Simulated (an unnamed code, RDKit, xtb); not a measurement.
# C2H8FGeN: ranking a sample of isomers, part 2 of 2

A sample of isomers of C2H8FGeN is drawn. Aim: find which of them has the lowest free energy at 298.15 K, then its properties. The sample is small against all isomers, and the most stable one of this formula need not be in it.

xtb, the unnamed code and PySCF; isolated molecules. The steps go on from the part before.

## Step 6: The relaxed candidates

| label | spin | r2SCAN-D4/def2-SVP (kcal/mol) | B3LYP/def2-SVP, relaxed (kcal/mol) | time | note |
| --- | --- | --- | --- | --- | --- |
| c358b | singlet | 0.0 | 0.0 | 2.5 min |  |
| c558b | singlet | 6.0 | 5.0 | 89 s |  |
| c558bt | triplet | 135.7 | 82.0 | 3.3 min | fell apart ([CH3][GeH][F].[CH3][NH] ‡) |

‡ marks the bonded skeleton alone, with all bonds drawn single: no Lewis structure was assigned that passes a check against the bond lengths.

c358b: Bond lengths: C1–C2 1.533 Å, C2–Ge4 1.956 Å, F3–Ge4 1.769 Å, Ge4–N5 1.827 Å, C1–H6 1.103 Å, C1–H7 1.102 Å, C1–H8 1.102 Å, C2–H9 1.103 Å, C2–H10 1.103 Å, Ge4–H11 1.539 Å, N5–H12 1.018 Å, N5–H13 1.018 Å. Some angles: C1–C2–Ge4 113.9°, C2–Ge4–F3 105.6°, C2–Ge4–N5 110.9°, F3–Ge4–N5 110.2°, C1–C2–H9 110.8°, C1–C2–H10 111.2°, Ge4–C2–H9 106.7°, Ge4–C2–H10 107.3°, C2–C1–H6 111.7°, C2–C1–H7 111.4°.

c558b: Bond lengths: C2–Ge4 1.947 Å, F3–Ge4 1.768 Å, C1–N5 1.454 Å, Ge4–N5 1.821 Å, C1–H6 1.104 Å, C1–H7 1.108 Å, C1–H8 1.102 Å, N5–H9 1.017 Å, Ge4–H10 1.539 Å, C2–H11 1.100 Å, C2–H12 1.100 Å, C2–H13 1.100 Å. Some angles: C2–Ge4–F3 105.2°, C2–Ge4–N5 111.6°, F3–Ge4–N5 110.7°, C1–N5–Ge4 124.1°, C2–Ge4–H10 116.6°, F3–Ge4–H10 105.2°, N5–Ge4–H10 107.3°, Ge4–C2–H11 110.4°, Ge4–C2–H12 110.4°, Ge4–C2–H13 109.6°.

c558bt: Bond lengths: C2–Ge4 1.982 Å, F3–Ge4 1.783 Å, C1–N5 1.431 Å, C1–H6 1.111 Å, C1–H7 1.111 Å, C1–H8 1.098 Å, N5–H9 1.031 Å, Ge4–H10 1.588 Å, C2–H11 1.101 Å, C2–H12 1.099 Å, C2–H13 1.102 Å. Some angles: C2–Ge4–F3 104.1°, C2–Ge4–H10 108.3°, F3–Ge4–H10 100.8°, Ge4–C2–H11 109.7°, Ge4–C2–H12 110.9°, Ge4–C2–H13 108.6°, C1–N5–H9 109.6°, N5–C1–H6 111.5°, N5–C1–H7 110.9°, N5–C1–H8 109.8°. A long bond or contact: Ge4–N5 2.761 Å.

## Step 7: Harmonic analysis of the finalists

The lowest few in one piece go on as finalists (c558bt drops out). In this search the thermal terms come from GFN2-xTB at its own nearest minimum. The first, c358b:

File start.xyz:

```xyz
13
c358b
C     -0.474123    -2.347754     1.313496
C     -0.485670    -0.819901     1.184830
F      1.944193    -0.635529    -0.510339
Ge     0.239671    -0.162216    -0.508171
N     -0.626639    -0.918689    -1.927662
H     -1.103666    -2.825830     0.544921
H      0.545696    -2.751310     1.210354
H     -0.860916    -2.669804     2.294270
H      0.111053    -0.355585     1.987620
H     -1.509335    -0.419981     1.280229
H      0.238504     1.364547    -0.704672
H     -0.353076    -0.570884    -2.844650
H     -0.638135    -1.936507    -1.952527
```

On the command line:

```
$ xtb start.xyz --gfn 2 --ohess tight
```

The program printed (excerpt; [...] marks lines left out):

```text
* xtb version 6.7.1
[...]
          :  # basis functions                  34          :
[...]
          :  # electrons                        32          :
[...]
          :  Hamiltonian                  GFN2-xTB          :
[...]
          :  net charge                          0          :
          :  unpaired electrons                  0          :
[...]
   *** convergence criteria satisfied after 12 iterations ***
[...]
   *** GEOMETRY OPTIMIZATION CONVERGED AFTER 13 ITERATIONS ***
[...]
   *** convergence criteria satisfied after 3 iterations ***
[...]
         ::                     SUMMARY                     ::
         :::::::::::::::::::::::::::::::::::::::::::::::::::::
         :: total energy             -17.983679343299 Eh    ::
         :: gradient norm              0.000105298125 Eh/a0 ::
         :: HOMO-LUMO gap              7.380391126377 eV    ::
         ::.................................................::
         :: SCC energy               -18.142002107631 Eh    ::
         :: -> isotropic ES            0.023288071880 Eh    ::
         :: -> anisotropic ES          0.002586558314 Eh    ::
         :: -> anisotropic XC          0.006594040409 Eh    ::
         :: -> dispersion             -0.006887956170 Eh    ::
         :: repulsion energy           0.158322764332 Eh    ::
         :: add. restraining           0.000000000000 Eh    ::
         :: total charge              -0.000000000000 e     ::
         :::::::::::::::::::::::::::::::::::::::::::::::::::::
[...]
        16        2.0000           -0.4009670             -10.9109 (HOMO)
        17                         -0.1297425              -3.5305 (LUMO)
[...]
molecular dipole:
                 x           y           z       tot (Debye)
 q only:       -0.965      -0.127       0.012
   full:       -0.998      -0.284       0.127       2.657
molecular quadrupole (traceless):
[...]
          | TOTAL ENERGY              -17.983679343298 Eh   |
          | TOTAL ENTHALPY            -17.876825020373 Eh   |
          | TOTAL FREE ENERGY         -17.919644018333 Eh   |
          | GRADIENT NORM               0.000105273677 Eh/α |
[...]
```

## Step 8: Zero-point energy and free-energy terms

As xtb prints them, at 298.15 K, with its own treatment of low modes:

| label | SMILES | spin | lowest mode (cm⁻¹) | zero-point (kcal/mol) | G − E (kcal/mol) |
| --- | --- | --- | --- | --- | --- |
| c358b | C[CH2][Ge@H]([NH2])[F] | singlet | 29 | 61.0 | 40.2 |
| c558b | C[NH][Ge@H]([CH3])[F] | singlet | 70 | 60.7 | 39.6 |

## Step 9: Last filter: a higher level

Each finalist gets a single point at CCSD(T)/def2-SVP + MP2/def2-TZVPP - MP2/def2-SVP.

c358b, CCSD(T)/def2-SVP:

File input.yaml:

```yaml
crystal:
  periodic: [false, false, false]
  atoms:
    - {symbol: C, position_ang: [-0.474123, -2.347754, 1.313496]}
    - {symbol: C, position_ang: [-0.485670, -0.819901, 1.184830]}
    - {symbol: F, position_ang: [1.944193, -0.635529, -0.510339]}
    - {symbol: Ge, position_ang: [0.239671, -0.162216, -0.508171]}
    - {symbol: N, position_ang: [-0.626639, -0.918689, -1.927662]}
    - {symbol: H, position_ang: [-1.103666, -2.825830, 0.544921]}
    - {symbol: H, position_ang: [0.545696, -2.751310, 1.210354]}
    - {symbol: H, position_ang: [-0.860916, -2.669804, 2.294270]}
    - {symbol: H, position_ang: [0.111053, -0.355585, 1.987620]}
    - {symbol: H, position_ang: [-1.509335, -0.419981, 1.280229]}
    - {symbol: H, position_ang: [0.238504, 1.364547, -0.704672]}
    - {symbol: H, position_ang: [-0.353076, -0.570884, -2.844650]}
    - {symbol: H, position_ang: [-0.638135, -1.936507, -1.952527]}
basis:
  gaussian:
    orbitals: def2-SVP
correlation:
  method: ccsd_t
  frozen_orbitals: {H: 0, C: 1, "N": 1, F: 1, Ge: 9}
```

On the command line:

```
$ dft run input.yaml --threads 2 --pin off --max-ram 4350MiB --events-out events.jsonl --progress --plain --runs-dir runs
```

The program printed (excerpt; [...] marks lines left out):

```text
Warning: RAYON_NUM_THREADS=2 ignored (pool sized by the plan → 2); use --threads N
Functional definition: HF
  name "HF"
[...]
1295 factors; integrals over basis functions are off by at most 1.3e-3 eV
[...]
mean field -62838.31206579 eV, -2309.2653750800 hartree, gradient 1.1e-6 eV, S^2 0.000000; 0 other end points of the search recorded, 0 dependent functions left out
13 core orbitals not correlated: weight in the atoms' cores, before any rotation towards them, 1.000 or more for the frozen orbitals, at most 0.000 for the correlated occupied ones
reference -62838.31206579 eV, -2309.2653750800 hartree; 21, 21 occupied and 94, 94 virtual orbitals, 1295 factors
second order -23.95032110 eV of doubles, -0.00000000 eV of singles
cycle   1  -24.30963129 eV  change   -3.6e-1 eV  update   1.1e-1
[...]
cycle   9  -25.05163014 eV  change    6.4e-6 eV  update   2.0e-5
perturbative correction -0.63971863 eV, -0.0235092259 hartree
Total energy: -62864.00341455 eV, -2310.2095147329 hartree
```

It took 33 s on 2 threads of Arm Neoverse V1, shared host; peak memory 0.87 GiB.

## Step 10: c358b at MP2/def2-TZVPP

input.yaml, as its differences from that of step 9:

```diff
@@ -7,3 +7,3 @@
     - {symbol: Ge, position_ang: [0.239671, -0.162216, -0.508171]}
-    - {symbol: N, position_ang: [-0.626639, -0.918689, -1.927662]}
+    - {symbol: "N", position_ang: [-0.626639, -0.918689, -1.927662]}
     - {symbol: H, position_ang: [-1.103666, -2.825830, 0.544921]}
@@ -18,5 +18,5 @@
   gaussian:
-    orbitals: def2-SVP
+    orbitals: def2-TZVPP
 correlation:
-  method: ccsd_t
+  method: mp2
   frozen_orbitals: {H: 0, C: 1, "N": 1, F: 1, Ge: 9}
```

On the command line:

```
$ dft run input.yaml --threads 2 --pin off --max-ram 4350MiB --events-out events.jsonl --progress --plain --runs-dir runs
```

The program printed:

```text
Warning: RAYON_NUM_THREADS=2 ignored (pool sized by the plan → 2); use --threads N
[... 2 set-up lines as earlier in the session ...]
  exchange = exact_x
  correlation = 0
1701 factors; integrals over basis functions are off by at most 1.2e-3 eV
mean field evaluation 1: about -62848.1060 eV, gradient 4.9e1 eV
mean field evaluation 2: about -62848.2696 eV, gradient 4.9e1 eV
mean field evaluation 4: about -62853.2149 eV, gradient 4.3e0 eV
mean field evaluation 8: about -62853.2794 eV, gradient 3.0e-1 eV
mean field evaluation 16: about -62853.2804 eV, gradient 1.0e-6 eV
mean field -62853.28042644 eV, -2309.8154521882 hartree, gradient 1.0e-6 eV, S^2 0.000000; 0 other end points of the search recorded, 0 dependent functions left out
13 core orbitals not correlated: weight in the atoms' cores, before any rotation towards them, 1.000 or more for the frozen orbitals, at most 0.000 for the correlated occupied ones
reference -62853.28042644 eV, -2309.8154521882 hartree; 21, 21 occupied and 250, 250 virtual orbitals, 1701 factors
second order -29.38909897 eV of doubles, -0.00000000 eV of singles
Total energy: -62882.66952542 eV, -2310.8954816548 hartree
```

Wall time 10 s (2 threads of Arm Neoverse V1, shared host); peak memory 0.8 GiB.

## Step 11: c558b at CCSD(T)/def2-SVP

File input.yaml:

```yaml
basis:
  gaussian: {orbitals: def2-SVP}
crystal:
  periodic: [false, false, false]
  atoms:
    - {symbol: C, position_ang: [-0.958210, 1.566990, 1.918453]}
    - {symbol: C, position_ang: [0.178472, -0.089327, -1.098499]}
    - {symbol: F, position_ang: [-2.687184, -0.516826, -0.525329]}
    - {symbol: Ge, position_ang: [-1.097028, -0.768093, 0.206401]}
    - {symbol: N, position_ang: [-0.970988, 0.118497, 1.792468]}
    - {symbol: H, position_ang: [-0.453424, 1.876968, 2.850485]}
    - {symbol: H, position_ang: [-1.962852, 2.033857, 1.910542]}
    - {symbol: H, position_ang: [-0.387742, 2.013386, 1.088157]}
    - {symbol: H, position_ang: [-1.431067, -0.344494, 2.572280]}
    - {symbol: H, position_ang: [-1.029299, -2.273440, 0.517247]}
    - {symbol: H, position_ang: [1.206251, -0.193293, -0.720040]}
    - {symbol: H, position_ang: [-0.019675, 0.971262, -1.313144]}
    - {symbol: H, position_ang: [0.082178, -0.655130, -2.036886]}
correlation: {method: ccsd_t, frozen_orbitals: {H: 0, C: 1, "N": 1, F: 1, Ge: 9}}
```

On the command line:

```
$ dft run input.yaml --threads 2 --pin off --max-ram 4350MiB --events-out events.jsonl --progress --plain --runs-dir runs
```

The program printed (excerpt; [...] marks lines left out):

```text
Warning: RAYON_NUM_THREADS=2 ignored (pool sized by the plan → 2); use --threads N
[... 2 set-up lines as earlier in the session ...]
[...]
1295 factors; integrals over basis functions are off by at most 1.3e-3 eV
[...]
mean field -62838.09808937 eV, -2309.2575115916 hartree, gradient 7.3e-7 eV, S^2 0.000000; 0 other end points of the search recorded, 0 dependent functions left out
13 core orbitals not correlated: weight in the atoms' cores, before any rotation towards them, 1.000 or more for the frozen orbitals, at most 0.000 for the correlated occupied ones
reference -62838.09808937 eV, -2309.2575115916 hartree; 21, 21 occupied and 94, 94 virtual orbitals, 1295 factors
second order -23.87816870 eV of doubles, -0.00000000 eV of singles
cycle   1  -24.24870559 eV  change   -3.7e-1 eV  update   1.1e-1
[...]
cycle   9  -25.00678384 eV  change    5.6e-7 eV  update   2.4e-5
perturbative correction -0.63803126 eV, -0.0234472164 hartree
Total energy: -62863.74290447 eV, -2310.1999411639 hartree
```

Wall time 33 s (2 threads of Arm Neoverse V1, shared host); peak memory 0.87 GiB.

## Step 12: The ranking

Energies in kcal/mol from c358b; G adds the thermal terms to the CCSD(T)/def2-SVP + MP2/def2-TZVPP - MP2/def2-SVP energy. The columns left of the relaxed level are at the tight-binding geometries.

| label | SMILES | spin | GFN2-xTB | HF/STO-3G | r2SCAN-D4/def2-SVP | B3LYP/def2-SVP | HF/def2-SVP | MP2/def2-SVP | CCSD(T)/def2-SVP + MP2/def2-TZVPP - MP2/def2-SVP | G | share at equilibrium | T1 |
| --- | --- | --- | --- | --- | --- | --- | --- | --- | --- | --- | --- | --- |
| c358b | C[CH2][Ge@H]([NH2])[F] | singlet | 0.0 | 0.0 | 0.0 | 0.0 | 0.0 | 0.0 | 0.0 | 0.0 | 100.0 % | 0.010 |
| c558b | C[NH][Ge@H]([CH3])[F] | singlet | 2.7 | -0.7 | 6.0 | 5.0 | 4.9 | 6.6 | 7.5 | 7.0 | < 0.1 % | 0.011 |

Lowest found: c358b, `C[CH2][Ge@H]([NH2])[F]`, a singlet. Bond lengths: C1–C2 1.533 Å, C2–Ge4 1.956 Å, F3–Ge4 1.769 Å, Ge4–N5 1.827 Å, C1–H6 1.103 Å, C1–H7 1.102 Å, C1–H8 1.102 Å, C2–H9 1.103 Å, C2–H10 1.103 Å, Ge4–H11 1.539 Å, N5–H12 1.018 Å, N5–H13 1.018 Å. Some angles: C1–C2–Ge4 113.9°, C2–Ge4–F3 105.6°, C2–Ge4–N5 110.9°, F3–Ge4–N5 110.2°, C1–C2–H9 110.8°, C1–C2–H10 111.2°, Ge4–C2–H9 106.7°, Ge4–C2–H10 107.3°, C2–C1–H6 111.7°, C2–C1–H7 111.4°.

```xyz
13

C    -0.4741   -2.3478    1.3135
C    -0.4857   -0.8199    1.1848
F     1.9442   -0.6355   -0.5103
Ge    0.2397   -0.1622   -0.5082
N    -0.6266   -0.9187   -1.9277
H    -1.1037   -2.8258    0.5449
H     0.5457   -2.7513    1.2104
H    -0.8609   -2.6698    2.2943
H     0.1111   -0.3556    1.9876
H    -1.5093   -0.4200    1.2802
H     0.2385    1.3645   -0.7047
H    -0.3531   -0.5709   -2.8447
H    -0.6381   -1.9365   -1.9525
```

## Step 13: Summary of results

The summary covers parts 1 to 2.

| quantity | value |
| --- | --- |
| lowest structure found | C[CH2][Ge@H]([NH2])[F], singlet |
| next finalist | C[NH][Ge@H]([CH3])[F], singlet, 7.0 kcal/mol higher in G |
| share at equilibrium, among the finalists | 100.0 % |
| funnel | 11 starts, 11 minima at GFN2-xTB, 6 screening runs, 3 relaxed, 2 ranked |

What this shows: The lowest structure found is `C[CH2][Ge@H]([NH2])[F]`. The margin of 7.0 kcal/mol over the next finalist is beyond the usual error of the last level; it says nothing of structures that weren't ranked. GFN2-xTB, r2SCAN-D4/def2-SVP, B3LYP/def2-SVP, HF/def2-SVP and MP2/def2-SVP already put its bonding pattern lowest among the structures in one piece; HF/STO-3G favours the singlet C[NH][Ge@H]([CH3])[F]. Lowest found is not proven lowest: the search is finite, and each finalist counts with one conformer. Only 5 drawn patterns were tried, so whole families of isomers are missing, and the result ranks this sample alone. The lowest isomer need not be the one that is made and kept in a bottle, which depends on barriers.
